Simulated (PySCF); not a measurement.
# C₂H₉FGeSi: core binding energies at several levels of theory, part 3 of 3

PySCF 2.14.0. Atoms count from 0.

### Step 9. Core-electron binding energies: SCAN, X2C

What the job is given:

```
{"job": {"kind": "xps", "basis": "def2-TZVP"}, "charge": 0, "multiplicity": 1}
C     -1.763314     0.953029     0.231455
Si    -1.250599    -0.843166    -0.013375
Ge     1.015870    -0.908127    -0.747771
C      1.941873     0.489895     0.310421
F      1.437760     0.485793     1.597156
H     -1.066689     1.436500     0.932900
H     -2.780393     1.021289     0.646274
H     -1.741918     1.503212    -0.721540
H     -1.340132    -1.593614     1.277349
H     -2.137303    -1.530651    -1.004690
H      1.688479    -2.271350    -0.489620
H      1.190997    -0.561961    -2.242569
H      1.767675     1.483073    -0.137246
H      3.030233     0.321757     0.353688
```

With the program's defaults for keys left out, this is: delta-SCF UKS SCAN, def2-TZVP on the ionised atom, pcseg-1 elsewhere, spin-free X2C.

The program printed:

```text
ground state, core basis on atom 0 (C), 149 functions
  cycle   1  E = -2565.42051939  |g| = 5.34e-01
  cycle   2  E = -2565.33891515  |g| = 8.19e-01
  cycle   3  E = -2565.48142611  |g| = 8.50e-02
  cycle   4  E = -2565.48250850  |g| = 4.21e-02
  cycle   5  E = -2565.48287801  |g| = 8.10e-03
  cycle   6  E = -2565.48289672  |g| = 2.10e-03
  cycle   7  E = -2565.48289892  |g| = 8.12e-04
  cycle   8  E = -2565.48289917  |g| = 2.37e-04
  E(ground) = -2565.64640036 Eh
hole in C 1s of atom 0
  cycle   1  E = -2554.24804986  |g| = 1.47e+00
  cycle   2  E = -2553.72887241  |g| = 1.56e+00
  cycle   3  E = -2554.74400021  |g| = 3.51e-01
  cycle   4  E = -2554.80011348  |g| = 6.34e-02
  cycle   5  E = -2554.80252988  |g| = 2.64e-02
  cycle   6  E = -2554.80294934  |g| = 8.54e-03
  cycle   7  E = -2554.80298387  |g| = 3.40e-03
  cycle   8  E = -2554.80299040  |g| = 1.63e-03
  cycle   9  E = -2554.80299334  |g| = 7.40e-04
  cycle  10  E = -2554.80299155  |g| = 2.87e-04
  E(ion) = -2554.96485657 Eh   <S^2> = 0.7660   hole on atom = 1.000   binding energy = 290.660 eV
ground state, core basis on atom 1 (Si), 151 functions
  cycle   1  E = -2565.50851229  |g| = 3.92e-02
  cycle   2  E = -2565.50846557  |g| = 3.05e-02
  cycle   3  E = -2565.50862927  |g| = 9.44e-03
  cycle   4  E = -2565.50866004  |g| = 7.95e-04
  cycle   5  E = -2565.50866055  |g| = 4.35e-04
  E(ground) = -2565.63100371 Eh
hole in Si 1s of atom 1
  cycle   1  E = -2496.56690255  |g| = 2.95e+00
  cycle   2  E = -2496.56932924  |g| = 1.72e+00
  cycle   3  E = -2497.20265843  |g| = 6.35e-01
  cycle   4  E = -2497.49913492  |g| = 1.71e-01
  cycle   5  E = -2497.51447770  |g| = 9.31e-02
  cycle   6  E = -2497.51823671  |g| = 1.52e-02
  cycle   7  E = -2497.51828807  |g| = 8.02e-03
  cycle   8  E = -2497.51831521  |g| = 1.88e-03
  cycle   9  E = -2497.51831757  |g| = 4.99e-04
  E(ion) = -2497.64860057 Eh   <S^2> = 0.7521   hole on atom = 1.000   binding energy = 1849.895 eV
hole in Si 2p of atom 1
  cycle   1  E = -2561.24190982  |g| = 1.18e+00
  cycle   2  E = -2561.02991446  |g| = 1.06e+00
  cycle   3  E = -2561.51299807  |g| = 2.79e-01
  cycle   4  E = -2561.56782562  |g| = 8.65e-02
  cycle   5  E = -2561.57071952  |g| = 5.40e-02
  cycle   6  E = -2561.57207562  |g| = 7.75e-03
  cycle   7  E = -2561.57209459  |g| = 2.93e-03
  cycle   8  E = -2561.57209925  |g| = 6.92e-04
  cycle   9  E = -2561.57209955  |g| = 2.02e-04
  E(ion) = -2561.70701851 Eh   <S^2> = 0.7518   hole on atom = 1.003   binding energy = 106.777 eV
  2p3/2 = 106.586 eV   2p1/2 = 107.197 eV
ground state, core basis on atom 3 (C), 149 functions
  cycle   1  E = -2565.48757203  |g| = 2.71e-02
  cycle   2  E = -2565.48752537  |g| = 3.09e-02
  cycle   3  E = -2565.48774377  |g| = 7.02e-03
  cycle   4  E = -2565.48775190  |g| = 2.27e-03
  cycle   5  E = -2565.48775333  |g| = 5.27e-04
  cycle   6  E = -2565.48775304  |g| = 2.30e-04
  E(ground) = -2565.65082121 Eh
hole in C 1s of atom 3
  cycle   1  E = -2554.16995552  |g| = 1.46e+00
  cycle   2  E = -2551.03511599  |g| = 2.35e+00
  cycle   3  E = -2554.31308810  |g| = 9.11e-01
  cycle   4  E = -2554.63788782  |g| = 4.64e-01
  cycle   5  E = -2554.71644929  |g| = 1.59e-01
  cycle   6  E = -2554.72482735  |g| = 3.24e-02
  cycle   7  E = -2554.72557548  |g| = 7.30e-03
  cycle   8  E = -2554.72561607  |g| = 3.52e-03
  cycle   9  E = -2554.72562211  |g| = 1.80e-03
  cycle  10  E = -2554.72562540  |g| = 7.72e-04
  cycle  11  E = -2554.72562582  |g| = 2.17e-04
  E(ion) = -2554.88882460 Eh   <S^2> = 0.7710   hole on atom = 1.000   binding energy = 292.849 eV
ground state, core basis on atom 4 (F), 149 functions
  cycle   1  E = -2565.52311587  |g| = 5.09e-02
  cycle   2  E = -2565.52262669  |g| = 7.07e-02
  cycle   3  E = -2565.52337077  |g| = 1.08e-02
  cycle   4  E = -2565.52338297  |g| = 4.07e-03
  cycle   5  E = -2565.52338937  |g| = 3.22e-04
  E(ground) = -2565.68852874 Eh
hole in F 1s of atom 4
  cycle   1  E = -2539.17943205  |g| = 2.46e+00
  cycle   2  E = -2538.23911153  |g| = 2.19e+00
  cycle   3  E = -2539.57600703  |g| = 8.59e-01
  cycle   4  E = -2539.99658518  |g| = 3.36e-01
  cycle   5  E = -2540.04749286  |g| = 8.55e-02
  cycle   6  E = -2540.05035903  |g| = 1.98e-02
  cycle   7  E = -2540.05058196  |g| = 5.74e-03
  cycle   8  E = -2540.05059770  |g| = 2.07e-03
  cycle   9  E = -2540.05060036  |g| = 4.58e-04
  E(ion) = -2540.22143362 Eh   <S^2> = 0.7563   hole on atom = 1.000   binding energy = 692.995 eV
```

It took 54 s on 1 thread of AMD EPYC 7R43, shared host; peak memory 0.49 GiB.

Binding energies by hole, beside the orbital energy of the ground state; the difference holds orbital relaxation and, for a density functional, its self-interaction error:

```
       hole  stands for                   environment  ΔSCF (eV; 2p as the shell's mean)  −ε (eV)   ⟨S²⟩
  C1s on C0          C0    methyl carbon bonded to Si                             290.66    273.3  0.766
Si1s on Si1         Si1  silicon bonded to C, Ge, 2 H                            1849.90   1794.2  0.752
Si2p on Si1         Si1  silicon bonded to C, Ge, 2 H                             106.79     96.2  0.752
  C1s on C3          C3    sp3 CH2 bonded to F and Ge                             292.85    275.6  0.771
  F1s on F4          F4     fluorine on an sp3 carbon                             692.99    666.5  0.756
```

With the spin-orbit splitting: Si1 2p3/2 106.59, 2p1/2 107.20 eV. The table gives each 2p level as the mean over the whole 2p shell (two parts 2p3/2, one part 2p1/2), which differs a little from the single hole in the log.

### Step 10. Core-electron binding energies: SCAN, non-relativistic

The job, as its differences from that of step 9:

```diff
@@ -1,2 +1,2 @@
-{"job": {"kind": "xps", "basis": "def2-TZVP"}, "charge": 0, "multiplicity": 1}
+{"job": {"kind": "xps", "x2c": false}, "charge": 0, "multiplicity": 1}
 C     -1.763314     0.953029     0.231455
```

Level: delta-SCF UKS SCAN, pcX-2 on the ionised atom, pcseg-1 elsewhere, non-relativistic.

The program printed:

```text
ground state, core basis on atom 0 (C), 163 functions
  cycle   1  E = -2547.52801108  |g| = 5.52e-01
  cycle   2  E = -2547.44442767  |g| = 8.31e-01
  cycle   3  E = -2547.59208984  |g| = 9.07e-02
  cycle   4  E = -2547.59327328  |g| = 4.54e-02
  cycle   5  E = -2547.59368523  |g| = 9.06e-03
  cycle   6  E = -2547.59371107  |g| = 2.62e-03
  cycle   7  E = -2547.59371267  |g| = 9.53e-04
  cycle   8  E = -2547.59371330  |g| = 2.17e-04
  E(ground) = -2547.75521892 Eh
hole in C 1s of atom 0
  cycle   1  E = -2536.36165741  |g| = 1.50e+00
  cycle   2  E = -2535.79513565  |g| = 1.73e+00
  cycle   3  E = -2536.89416810  |g| = 3.01e-01
  cycle   4  E = -2536.93010507  |g| = 6.94e-02
  cycle   5  E = -2536.93239182  |g| = 2.79e-02
  cycle   6  E = -2536.93281051  |g| = 1.07e-02
  cycle   7  E = -2536.93285219  |g| = 5.99e-03
  cycle   8  E = -2536.93287018  |g| = 1.50e-03
  cycle   9  E = -2536.93287210  |g| = 8.54e-04
  cycle  10  E = -2536.93287126  |g| = 3.49e-04
  E(ion) = -2537.09305444 Eh   <S^2> = 0.7675   hole on atom = 1.000   binding energy = 290.132 eV
ground state, core basis on atom 1 (Si), 174 functions
  cycle   1  E = -2547.62953316  |g| = 2.46e-02
  cycle   2  E = -2547.62949601  |g| = 1.83e-02
  cycle   3  E = -2547.62956911  |g| = 8.83e-03
  cycle   4  E = -2547.62959225  |g| = 1.04e-03
  cycle   5  E = -2547.62959576  |g| = 3.41e-04
  E(ground) = -2547.75075753 Eh
hole in Si 1s of atom 1
  cycle   1  E = -2478.87573560  |g| = 4.32e+00
  cycle   2  E = -2478.91393713  |g| = 2.14e+00
  cycle   3  E = -2479.52531447  |g| = 7.73e-01
  cycle   4  E = -2479.89105464  |g| = 2.80e-01
  cycle   5  E = -2479.93704055  |g| = 1.05e-01
  cycle   6  E = -2479.94099048  |g| = 4.47e-02
  cycle   7  E = -2479.94167587  |g| = 1.15e-02
  cycle   8  E = -2479.94171941  |g| = 5.44e-03
  cycle   9  E = -2479.94173324  |g| = 8.96e-04
  cycle  10  E = -2479.94173515  |g| = 2.12e-04
  E(ion) = -2480.06973239 Eh   <S^2> = 0.7524   hole on atom = 1.000   binding energy = 1841.695 eV
hole in Si 2p of atom 1
  cycle   1  E = -2543.36687544  |g| = 1.23e+00
  cycle   2  E = -2543.16271874  |g| = 1.14e+00
  cycle   3  E = -2543.65325501  |g| = 2.60e-01
  cycle   4  E = -2543.69676565  |g| = 9.63e-02
  cycle   5  E = -2543.70072195  |g| = 5.47e-02
  cycle   6  E = -2543.70206431  |g| = 8.83e-03
  cycle   7  E = -2543.70207618  |g| = 5.41e-03
  cycle   8  E = -2543.70208770  |g| = 8.08e-04
  cycle   9  E = -2543.70209009  |g| = 2.47e-04
  E(ion) = -2543.83476387 Eh   <S^2> = 0.7520   hole on atom = 1.002   binding energy = 106.560 eV
  2p3/2 = 106.367 eV   2p1/2 = 106.983 eV
ground state, core basis on atom 3 (C), 163 functions
  cycle   1  E = -2547.59834707  |g| = 4.34e-02
  cycle   2  E = -2547.59833937  |g| = 2.32e-02
  cycle   3  E = -2547.59842687  |g| = 1.63e-02
  cycle   4  E = -2547.59848271  |g| = 3.76e-03
  cycle   5  E = -2547.59848306  |g| = 7.28e-04
  cycle   6  E = -2547.59848526  |g| = 2.27e-04
  E(ground) = -2547.75949935 Eh
hole in C 1s of atom 3
  cycle   1  E = -2536.28338639  |g| = 1.50e+00
  cycle   2  E = -2533.06942269  |g| = 2.55e+00
  cycle   3  E = -2536.52024069  |g| = 8.36e-01
  cycle   4  E = -2536.78007368  |g| = 4.55e-01
  cycle   5  E = -2536.84719367  |g| = 1.49e-01
  cycle   6  E = -2536.85475465  |g| = 2.94e-02
  cycle   7  E = -2536.85530512  |g| = 8.45e-03
  cycle   8  E = -2536.85535375  |g| = 3.44e-03
  cycle   9  E = -2536.85536208  |g| = 1.77e-03
  cycle  10  E = -2536.85536276  |g| = 7.42e-04
  cycle  11  E = -2536.85536428  |g| = 2.58e-04
  E(ion) = -2537.01685809 Eh   <S^2> = 0.7720   hole on atom = 1.000   binding energy = 292.322 eV
ground state, core basis on atom 4 (F), 163 functions
  cycle   1  E = -2547.63498323  |g| = 5.93e-02
  cycle   2  E = -2547.63481412  |g| = 4.15e-02
  cycle   3  E = -2547.63495171  |g| = 3.12e-02
  cycle   4  E = -2547.63509271  |g| = 3.16e-03
  cycle   5  E = -2547.63509315  |g| = 6.20e-04
  cycle   6  E = -2547.63509605  |g| = 8.88e-05
  E(ground) = -2547.79890177 Eh
hole in F 1s of atom 4
  cycle   1  E = -2521.31624659  |g| = 2.57e+00
  cycle   2  E = -2520.34774582  |g| = 2.45e+00
  cycle   3  E = -2521.79696920  |g| = 8.09e-01
  cycle   4  E = -2522.13886485  |g| = 3.78e-01
  cycle   5  E = -2522.20981059  |g| = 7.49e-02
  cycle   6  E = -2522.21199360  |g| = 2.13e-02
  cycle   7  E = -2522.21224473  |g| = 6.60e-03
  cycle   8  E = -2522.21226950  |g| = 2.21e-03
  cycle   9  E = -2522.21227361  |g| = 5.57e-04
  cycle  10  E = -2522.21227421  |g| = 1.33e-04
  E(ion) = -2522.38160303 Eh   <S^2> = 0.7569   hole on atom = 1.000   binding energy = 691.640 eV
```

Run time: 59 s. Hardware: 1 thread of AMD EPYC 7R43, shared host; peak memory 0.59 GiB.

Binding energies by hole, beside the orbital energy of the ground state; the difference holds orbital relaxation and, for a density functional, its self-interaction error:

```
       hole  stands for                   environment  ΔSCF (eV; 2p as the shell's mean)  −ε (eV)   ⟨S²⟩
  C1s on C0          C0    methyl carbon bonded to Si                             290.13    273.3  0.767
Si1s on Si1         Si1  silicon bonded to C, Ge, 2 H                            1841.69   1789.1  0.752
Si2p on Si1         Si1  silicon bonded to C, Ge, 2 H                             106.57     96.1  0.752
  C1s on C3          C3    sp3 CH2 bonded to F and Ge                             292.32    275.6  0.772
  F1s on F4          F4     fluorine on an sp3 carbon                             691.64    665.8  0.757
```

With the spin-orbit splitting: Si1 2p3/2 106.37, 2p1/2 106.98 eV. The table gives each 2p level as the mean over the whole 2p shell (two parts 2p3/2, one part 2p1/2), which differs a little from the single hole in the log.

### Step 11. What came out

This closing draws on all 3 parts.

| quantity | value |
| --- | --- |
| point group | C1 |
| rotational constants (main isotopes) | 2.68, 1.82, 1.25 GHz |
| C1s binding energies, SCAN/pcX-2 | C3 292.42, C0 290.24 eV |
| Si1s binding energies, SCAN/pcX-2 | Si1 1846.05 eV |
| Si2p binding energies, SCAN/pcX-2 | Si1 106.53 eV |
| F1s binding energies, SCAN/pcX-2 | F4 692.28 eV |
| C1s binding energies, B3LYP/pcX-2 | C3 292.44, C0 290.30 eV |
| Si1s binding energies, B3LYP/pcX-2 | Si1 1844.68 eV |
| Si2p binding energies, B3LYP/pcX-2 | Si1 106.46 eV |
| F1s binding energies, B3LYP/pcX-2 | F4 691.96 eV |
| C1s binding energies, PBE0/pcX-2 | C3 291.91, C0 289.76 eV |
| Si1s binding energies, PBE0/pcX-2 | Si1 1843.86 eV |
| Si2p binding energies, PBE0/pcX-2 | Si1 106.15 eV |
| F1s binding energies, PBE0/pcX-2 | F4 691.37 eV |
| C1s binding energies, PBE/pcX-2 | C3 291.46, C0 289.41 eV |
| Si1s binding energies, PBE/pcX-2 | Si1 1842.72 eV |
| Si2p binding energies, PBE/pcX-2 | Si1 105.82 eV |
| F1s binding energies, PBE/pcX-2 | F4 691.16 eV |
| C1s binding energies, HF/pcX-2 | C3 292.37, C0 290.03 eV |
| Si1s binding energies, HF/pcX-2 | Si1 1846.86 eV |
| Si2p binding energies, HF/pcX-2 | Si1 105.92 eV |
| F1s binding energies, HF/pcX-2 | F4 691.30 eV |
| C1s binding energies, SCAN/pcX-1 | C3 292.43, C0 290.23 eV |
| Si1s binding energies, SCAN/pcX-1 | Si1 1846.10 eV |
| Si2p binding energies, SCAN/pcX-1 | Si1 106.65 eV |
| F1s binding energies, SCAN/pcX-1 | F4 692.37 eV |
| C1s binding energies, SCAN/def2-TZVP | C3 292.85, C0 290.66 eV |
| Si1s binding energies, SCAN/def2-TZVP | Si1 1849.90 eV |
| Si2p binding energies, SCAN/def2-TZVP | Si1 106.79 eV |
| F1s binding energies, SCAN/def2-TZVP | F4 692.99 eV |
| C1s binding energies, SCAN/pcX-2, non-relativistic | C3 292.32, C0 290.13 eV |
| Si1s binding energies, SCAN/pcX-2, non-relativistic | Si1 1841.69 eV |
| Si2p binding energies, SCAN/pcX-2, non-relativistic | Si1 106.57 eV |
| F1s binding energies, SCAN/pcX-2, non-relativistic | F4 691.64 eV |

**Reading.** Single values in the summary come from the first sound run of each kind (SCAN/pcX-2), which need not be the best level. The start of the PBE0/def2-SVP relaxation was shaken at random by about 0.01 Å, so part of the energy gained, and of the first lengths quoted, undoes that. Relaxing lowered the energy by 0.293 eV in 13 steps; the close pair that moved most is C3–H13, from 1.042 to 1.102 Å. No frequency check was run at this level, so the end point may be a saddle. At SCAN/pcX-2: The C1s levels kept as sound span 2.19 eV, from C0 (methyl carbon bonded to Si) up to C3 (sp3 CH2 bonded to F and Ge). At B3LYP/pcX-2: The C1s levels kept as sound span 2.14 eV, from C0 (methyl carbon bonded to Si) up to C3 (sp3 CH2 bonded to F and Ge). At PBE0/pcX-2: The C1s levels kept as sound span 2.15 eV, from C0 (methyl carbon bonded to Si) up to C3 (sp3 CH2 bonded to F and Ge). At PBE/pcX-2: C3 (sp3 CH2 bonded to F and Ge) binds its C1s electron 2.05 eV more tightly than C0 (methyl carbon bonded to Si). At SCAN/pcX-1: C3 (sp3 CH2 bonded to F and Ge) binds its C1s electron 2.19 eV more tightly than C0 (methyl carbon bonded to Si).
